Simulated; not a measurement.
**C7H5N: harmonic frequencies at the relaxed geometry**

At which frequencies does C7H5N vibrate? Wanted for C7H5N: harmonic frequencies at the relaxed geometry. SMILES: N#Cc1ccccc1.

All numbers are computed with an electronic-structure code through its Python package. Level of theory: PBE0/6-31G*.

## Step 1: The structure

Bond lengths: N1–C2 1.161 Å, C2–C3 1.434 Å, C3–C4 1.399 Å, C4–C5 1.396 Å, C5–C6 1.395 Å, C6–C7 1.395 Å, C3–C8 1.399 Å, C7–C8 1.396 Å, C4–H9 1.088 Å, C5–H10 1.088 Å, C6–H11 1.088 Å, C7–H12 1.087 Å, C8–H13 1.088 Å. Angles (14 of 19 angles, heavy atoms first): N1–C2–C3 180.0°, C2–C3–C4 120.1°, C2–C3–C8 120.1°, C4–C3–C8 119.8°, C3–C4–C5 120.1°, C4–C5–C6 120.0°, C5–C6–C7 120.1°, C6–C7–C8 120.0°, C3–C8–C7 120.1°, C3–C4–H9 120.5°, C5–C4–H9 119.4°, C4–C5–H10 120.0°, C6–C5–H10 120.0°, C5–C6–H11 119.9°.

The script holds or builds the structure itself.

## Step 2: The script

Input file run_freq.py:

```python
import itertools
import warnings

import dft as az
from ase.data import atomic_numbers, covalent_radii
import numpy as np

GEOMETRY = '''
N     3.60560    0.63650    0.04110
C     2.46260    0.43480    0.02810
C     1.05100    0.18550    0.01200
C     0.14870    1.25120    0.10290
C    -1.22590    1.00680    0.08710
C    -1.70090   -0.30030   -0.01940
C    -0.80490   -1.36540   -0.11030
C     0.57030   -1.12420   -0.09470
H     0.50890    2.27480    0.18640
H    -1.92680    1.83540    0.15780
H    -2.77190   -0.48940   -0.03160
H    -1.17790   -2.38350   -0.19320
H     1.26100   -1.96230   -0.16620
'''

warnings.simplefilter('ignore', az.DeckWarning)

geometry = az.Crystal.molecule()
for line in GEOMETRY.strip().splitlines():
    symbol, *xyz = line.split()
    geometry = geometry.atom(symbol, [float(v) for v in xyz])

job = (
    geometry.calculation()
    .basis(gaussian='6-31G*')
    .functional('pbe0')
)
symbols = [site.symbol for site in geometry.cartesian_sites]
start = np.array([site.position_ang for site in geometry.cartesian_sites], dtype=float)
def progress(event):
    if event['event'] == 'relax_step':
        row = event['data']
        print(f'step {row["step"]:3d}  E = {row["lagrangian_ev"]:.6f} eV  largest force component {row["allowed_force_max_ev_ang"]:.4f} eV/A')


report = job.relax(force_tolerance=0.003).session().plan().execute(on_event=progress).report
end = np.array(report['positions_ang'])

radius = [covalent_radii[atomic_numbers[s]] for s in symbols]
span = lambda where, i, j: np.linalg.norm(where[i] - where[j])
bonded = [(i, j) for i, j in itertools.combinations(range(len(symbols)), 2) if min(span(start, i, j), span(end, i, j)) < 1.2 * (radius[i] + radius[j])]
print('pair        before    after (A)')
for i, j in bonded:
    print(f'{symbols[i]}{i}-{symbols[j]}{j}'.ljust(10), f'{span(start, i, j):8.4f} {span(end, i, j):8.4f}')
for first, second in list(itertools.combinations(bonded, 2)):
    shared = set(first) & set(second)
    if shared and symbols[(j := shared.pop())] != 'H':
        i, k = sorted((set(first) | set(second)) - {j})
        u, v = end[i] - end[j], end[k] - end[j]
        angle = np.degrees(np.arccos(np.clip(u @ v / np.linalg.norm(u) / np.linalg.norm(v), -1, 1)))
        print(f'final angle {symbols[i]}{i}-{symbols[j]}{j}-{symbols[k]}{k}: {angle:.2f} deg')

minimum = az.Crystal.molecule()
for symbol, place in zip(symbols, end):
    minimum = minimum.atom(symbol, place.tolist())
vibrating = (
    minimum.calculation()
    .basis(gaussian='6-31G*')
    .functional('pbe0')
    .phonons(temperatures=(298.15, 498.15, 100))
)
vib = vibrating.run().report['vibrations']
sums = vib['harmonic_sums']
modes = [m['omega_inv_cm'] for m in sums['modes_at_gamma'] if m['rigid_motion'] == 'no']
for number, w in enumerate(modes, start=1):
    print(f'mode {number:2d} {w:9.1f} 1/cm {w / 8065.544 * 1000:8.2f} meV')
print('imaginary modes:', sum(w < 0 for w in modes), ' zero-point energy:', round(sums['zero_point_energy_ev'], 4), 'eV')
print('T (K)   F_vib (eV)   S_vib (meV/K)   C_vib (meV/K)')
for row in zip(sums['temperatures_k'], sums['vibrational_free_energy_ev'], vib['entropy_ev_per_k'], vib['heat_capacity_ev_per_k']):
    print(f'{row[0]:6.1f} {row[1]:11.4f} {1000 * row[2]:13.4f} {1000 * row[3]:15.4f}')
```

## Step 3: The calls as engine input

The engine receives this input (first run):

```yaml
crystal:
  periodic: [false, false, false]
  atoms:
    - { symbol: "N", position_ang: [3.6056, 0.6365, 0.0411] }
    - { symbol: C, position_ang: [2.4626, 0.4348, 0.0281] }
    - { symbol: C, position_ang: [1.051, 0.1855, 0.012] }
    - { symbol: C, position_ang: [0.1487, 1.2512, 0.1029] }
    - { symbol: C, position_ang: [-1.2259, 1.0068, 0.0871] }
    - { symbol: C, position_ang: [-1.7009, -0.3003, -0.0194] }
    - { symbol: C, position_ang: [-0.8049, -1.3654, -0.1103] }
    - { symbol: C, position_ang: [0.5703, -1.1242, -0.0947] }
    - { symbol: H, position_ang: [0.5089, 2.2748, 0.1864] }
    - { symbol: H, position_ang: [-1.9268, 1.8354, 0.1578] }
    - { symbol: H, position_ang: [-2.7719, -0.4894, -0.0316] }
    - { symbol: H, position_ang: [-1.1779, -2.3835, -0.1932] }
    - { symbol: H, position_ang: [1.261, -1.9623, -0.1662] }
basis:
  gaussian:
    orbitals: "6-31G*"
hamiltonian:
  xc: pbe0
relax:
  f_tol: 0.003
```

## Step 4: Running it

Run with:

```sh
python run_freq.py
```

The program printed:

```text
step   1  E = -8819.319053 eV  largest force component 0.4016 eV/A
step   2  E = -8819.324663 eV  largest force component 0.1607 eV/A
step   3  E = -8819.325817 eV  largest force component 0.0085 eV/A
step   4  E = -8819.325830 eV  largest force component 0.0043 eV/A
step   5  E = -8819.325830 eV  largest force component 0.0018 eV/A
pair        before    after (A)
N0-C1        1.1607   1.1616
C1-C2        1.4335   1.4313
C2-C3        1.3993   1.4007
C2-C7        1.3992   1.4007
C3-C4        1.3962   1.3889
C3-H8        1.0883   1.0854
C4-C5        1.3948   1.3933
C4-H9        1.0876   1.0861
C5-C6        1.3948   1.3933
C5-H10       1.0876   1.0864
C6-C7        1.3963   1.3889
C6-H11       1.0874   1.0861
C7-H12       1.0884   1.0854
final angle N0-C1-C2: 180.00 deg
final angle C1-C2-C3: 119.89 deg
final angle C1-C2-C7: 119.89 deg
final angle C3-C2-C7: 120.22 deg
final angle C2-C3-C4: 119.62 deg
final angle C2-C3-H8: 119.57 deg
final angle C2-C7-C6: 119.62 deg
final angle C2-C7-H12: 119.57 deg
final angle C4-C3-H8: 120.81 deg
final angle C3-C4-C5: 120.17 deg
final angle C3-C4-H9: 119.68 deg
final angle C5-C4-H9: 120.15 deg
final angle C4-C5-C6: 120.20 deg
final angle C4-C5-H10: 119.90 deg
final angle C6-C5-H10: 119.90 deg
final angle C5-C6-C7: 120.17 deg
final angle C5-C6-H11: 120.15 deg
final angle C7-C6-H11: 119.68 deg
final angle C6-C7-H12: 120.81 deg
mode  1     146.8 1/cm    18.20 meV
mode  2     164.3 1/cm    20.37 meV
mode  3     391.6 1/cm    48.56 meV
mode  4     409.1 1/cm    50.73 meV
mode  5     465.7 1/cm    57.74 meV
mode  6     564.0 1/cm    69.93 meV
mode  7     573.7 1/cm    71.13 meV
mode  8     637.4 1/cm    79.03 meV
mode  9     706.3 1/cm    87.56 meV
mode 10     779.3 1/cm    96.62 meV
mode 11     779.7 1/cm    96.67 meV
mode 12     865.1 1/cm   107.26 meV
mode 13     946.3 1/cm   117.33 meV
mode 14     985.3 1/cm   122.16 meV
mode 15    1015.3 1/cm   125.88 meV
mode 16    1022.4 1/cm   126.76 meV
mode 17    1066.4 1/cm   132.21 meV
mode 18    1120.8 1/cm   138.97 meV
mode 19    1198.5 1/cm   148.59 meV
mode 20    1214.5 1/cm   150.58 meV
mode 21    1241.6 1/cm   153.94 meV
mode 22    1350.8 1/cm   167.47 meV
mode 23    1386.3 1/cm   171.88 meV
mode 24    1499.6 1/cm   185.93 meV
mode 25    1548.3 1/cm   191.96 meV
mode 26    1658.8 1/cm   205.67 meV
mode 27    1686.1 1/cm   209.05 meV
mode 28    2380.3 1/cm   295.12 meV
mode 29    3219.8 1/cm   399.20 meV
mode 30    3230.1 1/cm   400.48 meV
mode 31    3238.2 1/cm   401.48 meV
mode 32    3247.2 1/cm   402.60 meV
mode 33    3250.1 1/cm   402.97 meV
imaginary modes: 0  zero-point energy: 2.727 eV
T (K)   F_vib (eV)   S_vib (meV/K)   C_vib (meV/K)
 298.1      2.6746        0.4728          0.7417
 398.1      2.6145        0.7322          1.0602
 498.1      2.5279        0.9997          1.3284
```

It took 9.2 min on 1 thread of Arm Neoverse V2, shared host; peak memory 0.41 GiB.

## Step 5: Inputs of later runs

The engine's inputs for the other runs:

Run 2, against run 1:

```diff
@@ -4,13 +4,13 @@
-    - { symbol: "N", position_ang: [3.6056, 0.6365, 0.0411] }
-    - { symbol: C, position_ang: [2.4626, 0.4348, 0.0281] }
-    - { symbol: C, position_ang: [1.051, 0.1855, 0.012] }
-    - { symbol: C, position_ang: [0.1487, 1.2512, 0.1029] }
-    - { symbol: C, position_ang: [-1.2259, 1.0068, 0.0871] }
-    - { symbol: C, position_ang: [-1.7009, -0.3003, -0.0194] }
-    - { symbol: C, position_ang: [-0.8049, -1.3654, -0.1103] }
-    - { symbol: C, position_ang: [0.5703, -1.1242, -0.0947] }
-    - { symbol: H, position_ang: [0.5089, 2.2748, 0.1864] }
-    - { symbol: H, position_ang: [-1.9268, 1.8354, 0.1578] }
-    - { symbol: H, position_ang: [-2.7719, -0.4894, -0.0316] }
-    - { symbol: H, position_ang: [-1.1779, -2.3835, -0.1932] }
-    - { symbol: H, position_ang: [1.261, -1.9623, -0.1662] }
+    - { symbol: "N", position_ang: [3.5944543020191824, 0.63455389975439, 0.04098540055142955] }
+    - { symbol: C, position_ang: [2.4506302156193525, 0.4326545538922359, 0.02796475615876215] }
+    - { symbol: C, position_ang: [1.0411917648294353, 0.18382160190305774, 0.011912563016440269] }
+    - { symbol: C, position_ang: [0.14232326950813712, 1.2542116740606406, 0.10310405472595144] }
+    - { symbol: C, position_ang: [-1.2242059989789813, 1.0063285919011153, 0.08708679825095025] }
+    - { symbol: C, position_ang: [-1.6977327330534577, -0.29973969609024315, -0.01934850322786585] }
+    - { symbol: C, position_ang: [-0.8034148909276965, -1.3643030646390555, -0.11029258396725414] }
+    - { symbol: C, position_ang: [0.5653903614820418, -1.1292595047121379, -0.09508032646982693] }
+    - { symbol: H, position_ang: [0.5226988282863816, 2.2674464129609078, 0.18574699665741498] }
+    - { symbol: H, position_ang: [-1.9220310678873715, 1.8355458095047859, 0.15781870660751304] }
+    - { symbol: H, position_ang: [-2.7675255719563463, -0.48861283969935576, -0.031561637397040425] }
+    - { symbol: H, position_ang: [-1.1734022679895837, -2.3820573449048563, -0.19305201056362756] }
+    - { symbol: H, position_ang: [1.2714237890489064, -1.9506900939314855, -0.16528421434284676] }
@@ -22,2 +22,5 @@
-relax:
-  f_tol: 0.003
+phonons:
+  temperatures:
+    t_min: 298.15
+    t_max: 498.15
+    t_step: 100.0
```

Lines on the test bed's own set-up are left out of the output.

## Step 6: The engine's runs

One row for each of the 2 runs:

| run | kind of run | energy from run 1 (eV) | SCF cycles in all | CPU time (s) |
| --- | --- | --- | --- | --- |
| 1 | relaxation | 0.0000 | 53 | 53 |
| 2 | phonons | 0.0000 | 484 | 500 |

## Step 7: Path of the relaxation of run 1

Step by step:

| step | energy from step 1 (eV) | largest force component (eV/Å) |
| --- | --- | --- |
| 1 | 0.0000 | 0.4016 |
| 2 | -0.0056 | 0.1607 |
| 3 | -0.0068 | 0.0085 |
| 4 | -0.0068 | 0.0043 |
| 5 | -0.0068 | 0.0018 |

Step 1 is the start.

Before: Bond lengths: N1–C2 1.161 Å, C2–C3 1.434 Å, C3–C4 1.399 Å, C4–C5 1.396 Å, C5–C6 1.395 Å, C6–C7 1.395 Å, C3–C8 1.399 Å, C7–C8 1.396 Å, C4–H9 1.088 Å, C5–H10 1.088 Å, C6–H11 1.088 Å, C7–H12 1.087 Å, C8–H13 1.088 Å. Angles (14 of 19 angles, heavy atoms first): N1–C2–C3 180.0°, C2–C3–C4 120.1°, C2–C3–C8 120.1°, C4–C3–C8 119.8°, C3–C4–C5 120.1°, C4–C5–C6 120.0°, C5–C6–C7 120.1°, C6–C7–C8 120.0°, C3–C8–C7 120.1°, C3–C4–H9 120.5°, C5–C4–H9 119.4°, C4–C5–H10 120.0°, C6–C5–H10 120.0°, C5–C6–H11 119.9°.

After: Bond lengths: N1–C2 1.162 Å, C2–C3 1.431 Å, C3–C4 1.401 Å, C4–C5 1.389 Å, C5–C6 1.393 Å, C6–C7 1.393 Å, C3–C8 1.401 Å, C7–C8 1.389 Å, C4–H9 1.085 Å, C5–H10 1.086 Å, C6–H11 1.086 Å, C7–H12 1.086 Å, C8–H13 1.085 Å. Angles (14 of 19 angles, heavy atoms first): N1–C2–C3 180.0°, C2–C3–C4 119.9°, C2–C3–C8 119.9°, C4–C3–C8 120.2°, C3–C4–C5 119.6°, C4–C5–C6 120.2°, C5–C6–C7 120.2°, C6–C7–C8 120.2°, C3–C8–C7 119.6°, C3–C4–H9 119.6°, C5–C4–H9 120.8°, C4–C5–H10 119.7°, C6–C5–H10 120.2°, C5–C6–H11 119.9°.

## Step 8: Harmonic frequencies

Frequencies (cm⁻¹; negative: imaginary): 147, 164, 392, 409, 466, 564, 574, 637, 706, 779, 780, 865, 946, 985, 1015, 1022, 1066, 1121, 1198, 1214, 1242, 1351, 1386, 1500, 1548, 1659, 1686, 2380, 3220, 3230, 3238, 3247, 3250.

## Step 9: Results

```
                             quantity        value
                        runs compared            2
     moves of the relaxation of run 1            4
               energy gained in run 1     0.007 eV
last largest force component of run 1  0.0018 eV/Å
                    highest frequency    3250 cm⁻¹
                      imaginary modes            0
                    zero-point energy     2.727 eV
```

In words: In CPU time, run 2 (phonons) cost about 9.5 times as much as run 1 (relaxation). Run 1: The relaxation took 4 moves; the largest shift is 0.016 Å. All frequencies are real, so the geometry is a minimum. The values are harmonic; measured fundamentals also hold anharmonic shifts, mostly downward for stretches. The frequencies are harmonic and unscaled, in a modest basis. 
